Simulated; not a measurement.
# ZrTi7N8: levels at named points, part 3 of 4

Aim: the gap, band edges and levels at named points of ZrTi7N8.

DFT PBEsol, scalar-relativistic, plane waves, PAW. Earlier steps stand in the parts before.

## (4) Relaxing cell and atoms

input.yaml reads:

```yaml
crystal:
  lattice:
    - [-4.2559105987, -4.2559105987, 0.0]
    - [0.0, -4.2559105987, 4.2559105987]
    - [-4.2559105987, 0.0, 4.2559105987]
  atoms:
    - { symbol: Zr, position: [0.5, 0.0, 0.0] }
    - { symbol: Ti, position: [0.0, 0.0, 0.0] }
    - { symbol: Ti, position: [0.5, 0.5, 0.0] }
    - { symbol: Ti, position: [0.0, 0.5, 0.0] }
    - { symbol: Ti, position: [0.5, 0.0, 0.5] }
    - { symbol: Ti, position: [0.0, 0.0, 0.5] }
    - { symbol: Ti, position: [0.5, 0.5, 0.5] }
    - { symbol: Ti, position: [0.0, 0.5, 0.5] }
    - { symbol: "N", position: [0.75, 0.25, 0.25] }
    - { symbol: "N", position: [0.2434988361, 0.2565011639, 0.2565011639] }
    - { symbol: "N", position: [0.7565011639, 0.7434988361, 0.2565011639] }
    - { symbol: "N", position: [0.2434988361, 0.7434988361, 0.2565011639] }
    - { symbol: "N", position: [0.7565011639, 0.2565011639, 0.7434988361] }
    - { symbol: "N", position: [0.2434988361, 0.2565011639, 0.7434988361] }
    - { symbol: "N", position: [0.7565011639, 0.7434988361, 0.7434988361] }
    - { symbol: "N", position: [0.25, 0.75, 0.75] }
basis:
  ecutwfc: 420
kpoints:
  mp_grid: { grid: [8, 8, 8] }
hamiltonian:
  xc: pbesol
scf:
  occupations: { method: gaussian, width: 0.1 }
output:
  forces: true
  stress: true
  eigenvalues: true
relax:
  adjacent_minimum: "off"
  f_tol: 0.005
  max_steps: 80
  cell: { stress_tol: 0.05 }
```

The run is started by

```
> dft run input.yaml --threads 4 --pin off --max-ram 10240MiB --backend cpu --events-out ev --progress --plain --runs-dir out
```

Log:

```text
Warning: RAYON_NUM_THREADS=4 ignored (pool sized by the plan → 4); use --threads N
Engine: dft, aarch64-unknown-linux-gnu
Pseudopotentials: kind: paw
Pseudopotential: Zr, paw, valence charge 12, recommended cutoff 420 eV (normal), Zr.paw
Pseudopotential: Ti, paw, valence charge 12, recommended cutoff 420 eV (normal), Ti.paw
Pseudopotential: N, paw, valence charge 5, recommended cutoff 420 eV (normal), N.paw
Functional definition: PBEsol
  exchange = pbesol_x
  correlation = pbesol_c
Crystal: 16 atoms, lattice volume = 154.173 Å³
Basis set: ecut = 420 eV, 2975 PW (Γ), exchange–correlation on 90×90×90 points (8 copies of the dense FFT grid, shifted against one another)
Bands: 84, of which v1, the nominal top of the filled ones, is band 68 counted from 1 (67 counted from 0)
Symmetry: 48 space group operations
Space group: Fm-3m (ITA 225), of the structure as read, at distance tolerance 5.4e-5 Å
k-points: 29 of 512
Non-local potential: Zr, projectors of the file, l = 0: 3, l = 1: 2, l = 2: 2, l = 3: 2
Non-local potential: Ti, projectors of the file, l = 0: 3, l = 1: 2, l = 2: 3, l = 3: 1
Non-local potential: N, projectors of the file, l = 0: 2, l = 1: 2, l = 2: 1
PAW form: soft (Blöchl's): semilocal exchange-correlation on the pseudo side does not see the compensation charge
PAW frozen core: Zr, regenerated for the run's functional, and the local potential with it (the file was generated under x = pbe(κ = 0.804, μ = 0.2195149727645171), c = pbe(β = 0.06672455060314922))
PAW frozen core: Ti, regenerated for the run's functional, and the local potential with it (the file was generated under x = pbe(κ = 0.804, μ = 0.2195149727645171), c = pbe(β = 0.06672455060314922))
PAW frozen core: N, regenerated for the run's functional, and the local potential with it (the file was generated under x = pbe(κ = 0.804, μ = 0.2195149727645171), c = pbe(β = 0.06672455060314922))
PAW one-centre angular grid: Zr, 590 points (default); XC on 64 Gauss nodes
PAW one-centre angular grid: Ti, 590 points (default); XC on 64 Gauss nodes
PAW one-centre angular grid: N, 110 points (default); XC on 64 Gauss nodes
Initial density: superposition of atomic densities (neutral atoms: chi_scale 0, normalization atom), corrected by the library's trained network
Initial wavefunctions: pseudopotential atomic-orbital guess
Functional: x = pbesol(κ = 0.804, μ = 0.12345679012345678), c = pbesol(β = 0.046)
SCF iter   1: F=—  HF=-24504.128944 eV  |F-HF|=—  |Δ(HF+E_count)|=         —  Δρ=1.38e-2  dr2=2.81e-1  ethr=1.77e-3  ⟨swp⟩=4.0  Hψ=8748  notcnv=0
preconditioner: auto → Kerker (q_TF=auto, 2.672 Å⁻¹)  [metal: Δε(μ)=0.002 eV  Ē_g=8.409 eV  σ=0.100 eV  W_gap=0.01  n_scr=58 (ndim 8)  ℏωp=25.4 eV  f_vac=0.000  D(μ)=7.94/eV (n_scr^D=64)]
SCF iter   2: F=—  HF=-24504.063179 eV  |F-HF|=—  |Δ(HF+E_count)|=   6.58e-2  Δρ=4.61e-3  dr2=3.25e-2  ethr=2.07e-4  ⟨swp⟩=2.0  Hψ=3631  notcnv=0  defer=56
SCF iter   3: F=—  HF=-24504.055463 eV  |F-HF|=—  |Δ(HF+E_count)|=   7.72e-3  Δρ=9.39e-4  dr2=7.48e-4  ethr=2.39e-5  ⟨swp⟩=2.0  Hψ=3229  notcnv=0  defer=56
SCF iter   4: F=—  HF=-24504.055439 eV  |F-HF|=—  |Δ(HF+E_count)|=   2.44e-5  Δρ=1.15e-4  dr2=1.34e-5  ethr=5.50e-7  ⟨swp⟩=2.3  Hψ=3653  notcnv=0  defer=56
SCF iter   5: F=—  HF=-24504.055562 eV  |F-HF|=—  |Δ(HF+E_count)|=   1.23e-4  Δρ=3.49e-5  dr2=1.37e-6  ethr=9.84e-9  ⟨swp⟩=2.2  Hψ=3386  notcnv=0  defer=56
SCF iter   6: F=-24504.055562 eV  HF=-24504.055562 eV  |F-HF|=2.74e-8  |Δ(HF+E_count)|=   1.70e-7  Δρ=6.83e-6  dr2=6.24e-8  ethr=7.35e-11  ⟨swp⟩=8.4  Hψ=11195  notcnv=0
SCF 1 converged in 6 iterations: F = -24504.055562 eV  dr2 = 6.24e-8
relax step   1: F+E_penalty+E_count = -24504.05556239 eV  Δ(F+E_penalty+E_count) = +0.000e0 eV  max|allowed force component| = 2.765e-2 eV/Å  Δτ_max = 0.0000 Å  P = -0.155 GPa  Ω = 154.173 Å³  (6 SCF iters, dr2 threshold 1.00e-7 eV, accepted)
Crystal: 16 atoms, lattice volume = 154.093 Å³
Initial density: handed on by an earlier stage of this run
Initial wavefunctions: those handed on with the density
iter 1 solved again at ethr=2.83e-8 eV; its pass at ethr=3.10e-3 eV (dr2=3.85e-5 eV) is discarded
SCF iter   1: F=—  HF=-24504.055943 eV  |F-HF|=—  |Δ(HF+E_count)|=         —  Δρ=1.45e-4  dr2=3.65e-5  ethr=2.83e-8  ⟨swp⟩=2.2  Hψ=10238  notcnv=0
preconditioner: auto → Kerker (q_TF=auto, 2.672 Å⁻¹)  [metal: Δε(μ)=0.006 eV  Ē_g=8.461 eV  σ=0.100 eV  W_gap=0.03  n_scr=58 (ndim 8)  ℏωp=25.4 eV  f_vac=0.000  D(μ)=7.80/eV (n_scr^D=64)]
SCF iter   2: F=—  HF=-24504.055937 eV  |F-HF|=—  |Δ(HF+E_count)|=   5.55e-6  Δρ=6.04e-5  dr2=6.17e-6  ethr=2.68e-8  ⟨swp⟩=2.0  Hψ=2801  notcnv=0
SCF iter   3: F=—  HF=-24504.055936 eV  |F-HF|=—  |Δ(HF+E_count)|=   9.92e-7  Δρ=1.42e-5  dr2=2.18e-7  ethr=4.54e-9  ⟨swp⟩=2.0  Hψ=3109  notcnv=0
iter 4 did not close the SCF: its close was put off for the readings that it lacked (scf_convergence_deferred on its scf_iter line)
SCF iter   4: F=-24504.055936 eV  HF=-24504.055936 eV  |F-HF|=9.50e-10  |Δ(HF+E_count)|=   1.61e-8  Δρ=2.60e-6  dr2=6.25e-9  ethr=1.60e-10  ⟨swp⟩=2.0  Hψ=3295  notcnv=0
iter 5 did not close the SCF: its close was put off for the readings that it lacked (scf_convergence_deferred on its scf_iter line)
SCF iter   5: F=-24504.055936 eV  HF=-24504.055936 eV  |F-HF|=2.00e-10  |Δ(HF+E_count)|=  2.91e-11  Δρ=4.84e-7  dr2=4.22e-10  ethr=4.59e-12  ⟨swp⟩=2.4  Hψ=3595  notcnv=0
SCF iter   6: F=-24504.055936 eV  HF=-24504.055936 eV  |F-HF|=5.46e-11  |Δ(HF+E_count)|=  4.37e-11  Δρ=1.67e-7  dr2=7.58e-11  ethr=1.00e-12  ⟨swp⟩=1.7  Hψ=5152  notcnv=0
SCF 2 converged in 6 iterations: F = -24504.055936 eV  dr2 = 7.58e-11
relax step   2: F+E_penalty+E_count = -24504.05593616 eV  Δ(F+E_penalty+E_count) = -3.738e-4 eV  max|allowed force component| = 5.212e-3 eV/Å  Δτ_max = 0.0009 Å  P = +0.008 GPa  Ω = 154.093 Å³  energy of the carried Pulay correction = +2.444e-4 eV  (6 SCF iters, dr2 threshold 5.98e-8 eV, accepted)
Crystal: 16 atoms, lattice volume = 154.095 Å³
iter 1 solved again at ethr=5.90e-10 eV; its pass at ethr=3.10e-3 eV (dr2=8.03e-7 eV) is discarded
SCF iter   1: F=—  HF=-24504.055935 eV  |F-HF|=—  |Δ(HF+E_count)|=         —  Δρ=2.20e-5  dr2=8.04e-7  ethr=5.90e-10  ⟨swp⟩=2.2  Hψ=10221  notcnv=0
preconditioner: auto → Kerker (q_TF=auto, 2.672 Å⁻¹)  [metal: Δε(μ)=0.006 eV  Ē_g=8.460 eV  σ=0.100 eV  W_gap=0.03  n_scr=58 (ndim 8)  ℏωp=25.4 eV  f_vac=0.000  D(μ)=7.80/eV (n_scr^D=64)]
SCF iter   2: F=—  HF=-24504.055935 eV  |F-HF|=—  |Δ(HF+E_count)|=   3.02e-7  Δρ=1.12e-5  dr2=1.93e-7  ethr=5.90e-10  ⟨swp⟩=1.7  Hψ=2712  notcnv=0
SCF iter   3: F=—  HF=-24504.055935 eV  |F-HF|=—  |Δ(HF+E_count)|=   2.55e-8  Δρ=1.76e-6  dr2=3.09e-9  ethr=1.42e-10  ⟨swp⟩=2.0  Hψ=2967  notcnv=0
iter 4 did not close the SCF: its close was put off for the readings that it lacked (scf_convergence_deferred on its scf_iter line)
SCF iter   4: F=-24504.055935 eV  HF=-24504.055935 eV  |F-HF|=1.46e-10  |Δ(HF+E_count)|=  1.67e-10  Δρ=4.57e-7  dr2=2.75e-10  ethr=2.27e-12  ⟨swp⟩=2.0  Hψ=3341  notcnv=0
iter 5 did not close the SCF: its close was put off for the readings that it lacked (scf_convergence_deferred on its scf_iter line)
SCF iter   5: F=-24504.055935 eV  HF=-24504.055935 eV  |F-HF|=1.09e-11  |Δ(HF+E_count)|=  3.64e-11  Δρ=1.08e-7  dr2=2.52e-11  ethr=1.00e-12  ⟨swp⟩=1.0  Hψ=2436  notcnv=0
SCF iter   6: F=-24504.055935 eV  HF=-24504.055935 eV  |F-HF|=3.64e-12  |Δ(HF+E_count)|=  3.64e-12  Δρ=4.28e-8  dr2=5.49e-12  ethr=1.00e-12  ⟨swp⟩=2.0  Hψ=5351  notcnv=0
SCF 3 converged in 6 iterations: F = -24504.055935 eV  dr2 = 5.49e-12
relax step   3: F+E_penalty+E_count = -24504.05593465 eV  Δ(F+E_penalty+E_count) = +1.517e-6 eV  max|allowed force component| = 6.055e-4 eV/Å  Δτ_max = 0.0002 Å  P = +0.007 GPa  Ω = 154.095 Å³  energy of the carried Pulay correction = +2.393e-4 eV  (6 SCF iters, dr2 threshold 1.70e-9 eV, accepted)
Initial wavefunctions: pseudopotential atomic-orbital guess (no wavefunctions were taken with the density)
iter 1 solved again at ethr=4.59e-9 eV; its pass at ethr=3.10e-3 eV (dr2=6.24e-6 eV) is discarded
SCF iter   1: F=—  HF=-24504.055566 eV  |F-HF|=—  |Δ(HF+E_count)|=         —  Δρ=4.56e-6  dr2=5.75e-9  ethr=4.59e-9  ⟨swp⟩=4.4  Hψ=16422  notcnv=0
SCF iter   2: F=—  HF=-24504.055568 eV  |F-HF|=—  |Δ(HF+E_count)|=   2.33e-6  Δρ=2.27e-6  dr2=9.88e-10  ethr=4.23e-12  ⟨swp⟩=2.8  Hψ=4661  notcnv=0
iter 3 did not close the SCF: its close was put off for the readings that it lacked (scf_convergence_deferred on its scf_iter line)
SCF iter   3: F=-24504.055568 eV  HF=-24504.055568 eV  |F-HF|=5.09e-11  |Δ(HF+E_count)|=   1.40e-9  Δρ=5.07e-7  dr2=5.94e-11  ethr=1.00e-12  ⟨swp⟩=2.4  Hψ=3465  notcnv=0
iter 4 did not close the SCF: its close was put off for the readings that it lacked (scf_convergence_deferred on its scf_iter line)
SCF iter   4: F=-24504.055568 eV  HF=-24504.055568 eV  |F-HF|=3.64e-12  |Δ(HF+E_count)|=  6.55e-11  Δρ=2.41e-8  dr2=3.85e-13  ethr=1.00e-12  ⟨swp⟩=1.0  Hψ=2436  notcnv=0
iter 5 did not close the SCF: its close was put off for the readings that it lacked (scf_convergence_deferred on its scf_iter line)
SCF iter   5: F=-24504.055568 eV  HF=-24504.055568 eV  |F-HF|=7.28e-12  |Δ(HF+E_count)|=    0.00e0  Δρ=7.27e-9  dr2=9.60e-14  ethr=1.00e-12  ⟨swp⟩=1.0  Hψ=2436  notcnv=0
iter 6 did not close the SCF: its close was put off for the readings that it lacked (scf_convergence_deferred on its scf_iter line)
SCF iter   6: F=-24504.055568 eV  HF=-24504.055568 eV  |F-HF|=7.28e-12  |Δ(HF+E_count)|=  7.28e-12  Δρ=4.27e-9  dr2=3.35e-14  ethr=1.00e-12  ⟨swp⟩=1.0  Hψ=2436  notcnv=0
SCF iter   7: F=-24504.055568 eV  HF=-24504.055568 eV  |F-HF|=0.00e0  |Δ(HF+E_count)|=  7.28e-12  Δρ=1.36e-9  dr2=3.37e-15  ethr=1.00e-12  ⟨swp⟩=2.1  Hψ=5337  notcnv=0
SCF 4 converged in 7 iterations: F = -24504.055568 eV  dr2 = 3.37e-15
relax step   4: F+E_penalty+E_count = -24504.05556845 eV  Δ(F+E_penalty+E_count) = +3.662e-4 eV  max|allowed force component| = 5.842e-4 eV/Å  Δτ_max = 0.0000 Å  P = +0.005 GPa  Ω = 154.095 Å³  stress off target by 4.75e-3 GPa  SCF on the basis re-selected at this cell (its energy is not comparable with the rows above)  (7 SCF iters)
basis re-selected at this cell: Δ(F+E_penalty+E_count) = +3.662e-4 eV, ΔP = -0.002 GPa vs the last step (what re-selecting the basis moved, of the pressure what is left beyond the Pulay correction that the steps carried, after the strain that the cell walked since its last selection, with what the two solves' SCF thresholds leave and, on support functions, any second-order correction that the steps lacked; it is no measure of the basis error at this ecutwfc). This SCF's stress stands 4.75e-3 GPa from its target on what of the cell is left free (relax.cell.stress_tol is 5.00e-2 GPa) and its largest allowed force component is 5.84e-4 eV/Å (relax.f_tol is 5.00e-3 eV/Å): within both
SCF converged after 7 iterations
Free energy (F): -24504.055568 eV
Harris-Foulkes:  -24504.055568 eV  (|F-HF|=0.00e0)
Internal energy: -24504.016547 eV  (E = F + TS)
E sigma→0 (E₀):  -24504.036058 eV
Entropy (-TS):   -0.039021 eV (-2.439 meV/atom)
Fermi energy:    17.489407 eV
--- Per-component energies (eV) ---
  E_band       = -618.135380
  E_kinetic    = 3318.448476
  E_local      = -6059.174794  (includes V_loc(G=0)·N_el)
  E_nonlocal   = 493.607200
  E_hartree    = 2362.769250
  E_xc         = -1335.036602
  E_vxc        = -1677.989325  (∫ρ·V_xc dr)
  E_paw        = -11031.149179  (= ΣΔE_a)
  E_vpaw       = -1418.567009  (= ΣTr[D̂ρ^β])
  E_aug_tail   = 0.001570  (compensation charges beyond the density's cutoff)
  E_ewald      = -12254.848670
  E_core_change = 1.366201  (= ΣΔE_core)
  E_smearing   = -0.039021  (= −TS)
  E_closure    = 0.000000  (closes the sum)
  Σ components = -24504.055568   (vs F -24504.055568, Δ=0.00e0)
--- Forces (eV/Å), atoms counted from 1 ---
  atom   1  Zr    -0.00000000     0.00000000     0.00000000
  atom   2  Ti    -0.00000000    -0.00000000     0.00000000
  atom   3  Ti     0.00000000     0.00000000    -0.00000000
  atom   4  Ti    -0.00000000     0.00000000     0.00000000
  atom   5  Ti    -0.00000000     0.00000000     0.00000000
  atom   6  Ti    -0.00000000     0.00000000     0.00000000
  atom   7  Ti    -0.00000000    -0.00000000     0.00000000
  atom   8  Ti     0.00000000     0.00000000     0.00000000
  atom   9  N     -0.00000000     0.00000000     0.00000000
  atom  10  N     -0.00000000     0.00000000    -0.00058419
  atom  11  N      0.00058419     0.00000000     0.00000000
  atom  12  N      0.00000000    -0.00058419    -0.00000000
  atom  13  N     -0.00000000     0.00058419     0.00000000
  atom  14  N     -0.00058419    -0.00000000    -0.00000000
  atom  15  N      0.00000000     0.00000000     0.00058419
  atom  16  N      0.00000000    -0.00000000    -0.00000000
  max |Σ_I F_I| component: 2.96e-18 eV/Å
--- Stress (GPa, compression-positive) ---
        0.004746      -0.000000      -0.000000
        0.000000       0.004746       0.000000
       -0.000000       0.000000       0.004746
  P = ⅓ Tr σ = 0.0047 GPa (0.047 kbar)
--- Band table (eV; the first three rows and the last of 29) ---
  k-point 0: bands = ["-40.0495", "-39.9753", "-39.9753", "-39.9753", "-39.9441", "-39.9441", "-39.8642", "-31.3515", "-16.8197", "-16.7607", "-16.7607", "-16.7607", "-16.6286", "-16.6286", "-16.6286", "-16.3772", "-16.3772", "-16.3772", "-16.2902", "-16.2902", "-16.2902", "-16.2323", "-16.2323", "-16.2264", "-16.2264", "-16.2264", "-16.1517", "-16.1517", "-16.1517", "-9.7359", "-9.7359", "-9.7359", "0.4540", "1.6817", "1.6817", "1.8983", "2.9454", "3.0955", "3.0955", "3.0955", "9.2338", "9.2338", "9.2338", "9.5771", "11.6270", "11.6270", "11.8228", "11.8228", "11.8228", "11.9670", "11.9670", "11.9670", "11.9740", "11.9740", "11.9740", "14.1405", "14.1405", "14.1405", "14.2436", "14.2436", "14.2436", "14.4229", "14.4229", "14.4229", "15.3772", "15.3772", "15.3772", "16.8746", "16.8746", "16.8746", "18.1577", "18.1577", "19.0954", "19.0954", "19.1325", "19.1748", "19.1748", "19.1748", "19.4162", "19.4162", "19.4162", "19.5699", "19.5699", "19.7705"]
  k-point 1: bands = ["-40.0465", "-39.9778", "-39.9741", "-39.9741", "-39.9453", "-39.9453", "-39.8647", "-31.3516", "-16.8052", "-16.7494", "-16.7494", "-16.7427", "-16.6280", "-16.6169", "-16.6169", "-16.3833", "-16.3833", "-16.3715", "-16.3014", "-16.2906", "-16.2906", "-16.2437", "-16.2437", "-16.2322", "-16.2299", "-16.2299", "-16.1736", "-16.1543", "-16.1543", "-9.7439", "-9.7383", "-9.7383", "0.5368", "1.7282", "1.7282", "1.9353", "2.8688", "2.9926", "3.0380", "3.0380", "9.3455", "9.3455", "9.4088", "9.7237", "11.6292", "11.6292", "11.7839", "11.8204", "11.8204", "11.9614", "12.0030", "12.0030", "12.0349", "12.0422", "12.0422", "13.5628", "13.5628", "13.7258", "14.0168", "14.2208", "14.2208", "14.8859", "14.8859", "14.9075", "14.9650", "15.0467", "15.0467", "16.9948", "16.9948", "17.0992", "18.4845", "18.4845", "19.0064", "19.0064", "19.0911", "19.0911", "19.1977", "19.2152", "19.2987", "19.4025", "19.4025", "19.6379", "19.6969", "19.6969"]
  k-point 2: bands = ["-40.0380", "-39.9851", "-39.9707", "-39.9707", "-39.9487", "-39.9487", "-39.8660", "-31.3520", "-16.7684", "-16.7188", "-16.7188", "-16.6914", "-16.6260", "-16.5855", "-16.5855", "-16.4015", "-16.4015", "-16.3554", "-16.3335", "-16.2896", "-16.2896", "-16.2813", "-16.2813", "-16.2487", "-16.2336", "-16.2336", "-16.2321", "-16.1603", "-16.1603", "-9.7632", "-9.7439", "-9.7439", "0.7764", "1.8602", "1.8602", "2.0418", "2.5659", "2.8155", "2.8803", "2.8803", "9.6651", "9.6651", "9.8550", "10.1766", "11.5079", "11.5079", "11.6728", "11.9126", "11.9126", "11.9561", "12.1117", "12.1117", "12.2138", "12.2504", "12.2504", "12.9542", "12.9542", "13.0954", "13.6979", "13.8560", "13.8560", "14.0043", "14.3838", "14.3838", "15.5646", "15.5646", "15.5979", "17.2514", "17.2514", "17.4549", "18.5250", "18.5250", "18.6655", "18.8615", "18.8615", "19.2037", "19.2642", "19.2787", "19.2787", "19.4163", "19.4163", "19.6410", "19.7590", "19.7590"]
  k-point 28: bands = ["-39.9985", "-39.9985", "-39.9808", "-39.9760", "-39.9531", "-39.9531", "-39.8684", "-31.3529", "-16.6004", "-16.6004", "-16.5927", "-16.5724", "-16.5273", "-16.5085", "-16.5051", "-16.5051", "-16.5051", "-16.4373", "-16.4155", "-16.4155", "-16.3187", "-16.3144", "-16.2952", "-16.2840", "-16.2817", "-16.2817", "-16.2278", "-16.2278", "-16.1929", "-9.7787", "-9.7787", "-9.7645", "1.7489", "1.9618", "1.9806", "1.9806", "2.2876", "2.4806", "2.5735", "2.5735", "10.8015", "10.8015", "10.9073", "10.9474", "11.0565", "11.0565", "11.1130", "11.2157", "11.9363", "11.9711", "12.2159", "12.2497", "12.2497", "12.3681", "12.3681", "12.5282", "12.8759", "12.9622", "13.0001", "13.0001", "13.1398", "13.2123", "13.3505", "13.3505", "16.8566", "16.8946", "16.8946", "16.9195", "18.3686", "18.3686", "18.5106", "18.5246", "18.6465", "18.6903", "18.7743", "18.7743", "19.1298", "19.1429", "19.1429", "19.1712", "19.2348", "19.2348", "19.3202", "19.7663"]
--- Relaxed structure (3 steps of the walk, 3 accepted, 1 SCFs on fresh bases) ---
  F+E_penalty+E_count = -24504.05556845 eV   max|allowed force component| = 5.842e-4 eV/Å   (the final SCF, on the basis selected at the relaxed cell)
  cell:  # Å, volume = 154.0949 Å³
    - [-4.255194900971968, -4.255194900971968, 4.458450528783642e-35]
    - [-7.324597297287412e-35, -4.255194900971968, 4.255194900971968]
    - [-4.255194900971968, -8.598440305511309e-35, 4.255194900971968]
  atoms:
    - { symbol: Zr, position: [0.5, -1.990250799706699e-22, -1.990250799706699e-22] }
    - { symbol: Ti, position: [-1.9902507997067343e-22, -5.970752399120133e-22, 1.9902507997066816e-22] }
    - { symbol: Ti, position: [0.5, 0.5, 0.0] }
    - { symbol: Ti, position: [0.0, 0.5, 0.0] }
    - { symbol: Ti, position: [0.5, 0.0, 0.5] }
    - { symbol: Ti, position: [0.0, 0.0, 0.5] }
    - { symbol: Ti, position: [0.5, 0.5, 0.5] }
    - { symbol: Ti, position: [0.0, 0.5, 0.5] }
    - { symbol: N, position: [0.75, 0.25, 0.25] }
    - { symbol: N, position: [0.24363335901482236, 0.25636664098517764, 0.25636664098517764] }
    - { symbol: N, position: [0.7563666409851777, 0.7436333590148224, 0.2563666409851776] }
    - { symbol: N, position: [0.2436333590148223, 0.7436333590148223, 0.25636664098517764] }
    - { symbol: N, position: [0.7563666409851777, 0.2563666409851776, 0.7436333590148224] }
    - { symbol: N, position: [0.2436333590148223, 0.25636664098517764, 0.7436333590148223] }
    - { symbol: N, position: [0.7563666409851776, 0.7436333590148224, 0.7436333590148224] }
    - { symbol: N, position: [0.25, 0.75, 0.75] }
```

Run time: 24 s. Hardware: 4 threads of Arm Neoverse V2, shared host; peak memory 0.86 GiB.

The steps of the relaxation:

```csv
step,energy from step 1 (eV/cell),largest force component (eV/Å),pressure (GPa),volume (Å³)
1,0.0000,0.0276,-0.15,154.17
2,-0.0004,0.0052,0.01,154.09
3,-0.0004,0.0006,0.01,154.09
4,0.0000,0.0006,0.00,154.09
```

Step 1 is the start. Step 4 repeats the geometry before it on a plane-wave basis chosen anew for that cell, so its energy need not be comparable with the rows above.

|  | before | after | change |
| --- | --- | --- | --- |
| a (Å) | 6.019 | 6.018 | 0.0 % |
| b (Å) | 6.019 | 6.018 | 0.0 % |
| c (Å) | 6.019 | 6.018 | 0.0 % |
| volume (Å³/atom) | 9.64 | 9.63 | -0.1 % |
| shortest distance (Å) | 2.073 | 2.073 | 0.0 % |
| space group (0.01 Å) | Fm-3m | Fm-3m | same |

Forces and stress were held to the start's 48 operations: a distortion of lower symmetry was not tested.

[end of part 3 of 4]
